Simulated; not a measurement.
**PtSe2: a single-point run**

The task is a single-point run on PtSe2. The structure is shown as the input types it.

Program: an electronic-structure code. Level of theory: density functional or hybrid calculation with the settings of its input, plane waves. These are calculated values, not measurements.

2 further runs of the same task are left out: 1 for a known fault of the program, 1 that didn't finish.

### 1 The structure to begin with

The structure is trigonal, space group P-3m1 (No. 164). The conventional cell has a = 3.729 Å, b = 3.729 Å, c = 5.277 Å, α = 90.00°, β = 90.00°, γ = 120.00°. Around Pt (site symmetry -3m) lie 6 Se at 2.51 Å. Around Se (site symmetry 3m) lie 3 Pt at 2.51 Å.

Structure file:

```cif
data_structure
_symmetry_space_group_name_H-M 'P 1'
_symmetry_Int_Tables_number 1
_cell_length_a 3.7287
_cell_length_b 3.7287
_cell_length_c 5.2772
_cell_angle_alpha 90.000
_cell_angle_beta 90.000
_cell_angle_gamma 120.000
_cell_volume 63.54
loop_
_atom_site_label
_atom_site_type_symbol
_atom_site_fract_x
_atom_site_fract_y
_atom_site_fract_z
_atom_site_occupancy
Pt1 Pt 0.00000 0.00000 0.00000 1
Se1 Se 0.33333 0.66667 0.24622 1
Se2 Se 0.66667 0.33333 0.75378 1
```

### 2 The run

The input, input.yaml:

```yaml
crystal:
  lattice:
    - [3.7286503637, 0.0, 0.0]
    - [-1.8643251819, 3.2291059368, 0.0]
    - [0.0, 0.0, 5.2771566385]
  atoms:
    - { symbol: Pt, position: [0.0, 0.0, 0.0] }
    - { symbol: Se, position: [0.3333333333, 0.6666666667, 0.2462188963] }
    - { symbol: Se, position: [0.6666666667, 0.3333333333, 0.7537811037] }
kpoints:
  mp_grid: { grid: [6, 6, 4] }
hamiltonian:
  xc: pbesol
  pseudopotentials: { kind: uspp }
scf:
  occupations: { method: fermi_dirac, width: 0.02 }
  n_extra_bands: 4
output:
  forces: true
  stress: true
  eigenvalues: true
```

Started as:

```console
$ dft run input.yaml --threads 4 --pin off --max-ram 3686MiB --backend cpu --events-out ev --progress --plain --runs-dir out
```

What it wrote:

```text
Error: YAML parse error: error: line 14 column 29: unknown variant `uspp`, expected one of nc, nc_fr, paw, paw_fr, all_electron
  --> <input>:14:29
   |
12 | hamiltonian:
13 |   xc: pbesol
14 |   pseudopotentials: { kind: uspp }
   |                             ^ unknown variant `uspp`, expected one of nc, nc_fr, paw, paw_fr, all_electron
15 | scf:
16 |   occupations: { method: fermi_dirac, width: 0.02 }
   |
```

Run time: 0.02 s. Hardware: 4 threads of Arm Neoverse N1, shared host; peak memory 0.05 GiB.

### 3 What went wrong

The program refused the input before any cycle. It says: «line 14 column 29: unknown variant `uspp`, expected one of nc, nc_fr, paw, paw_fr, all_electron»

The parser can't turn the typed value into what the key holds.

Fix: give a value of the kind that the key takes.

### 4 Outcome

| quantity | value |
| --- | --- |
| ending | refused |
| cause | value of the wrong kind |

**Reading.** No usable result came of this input.
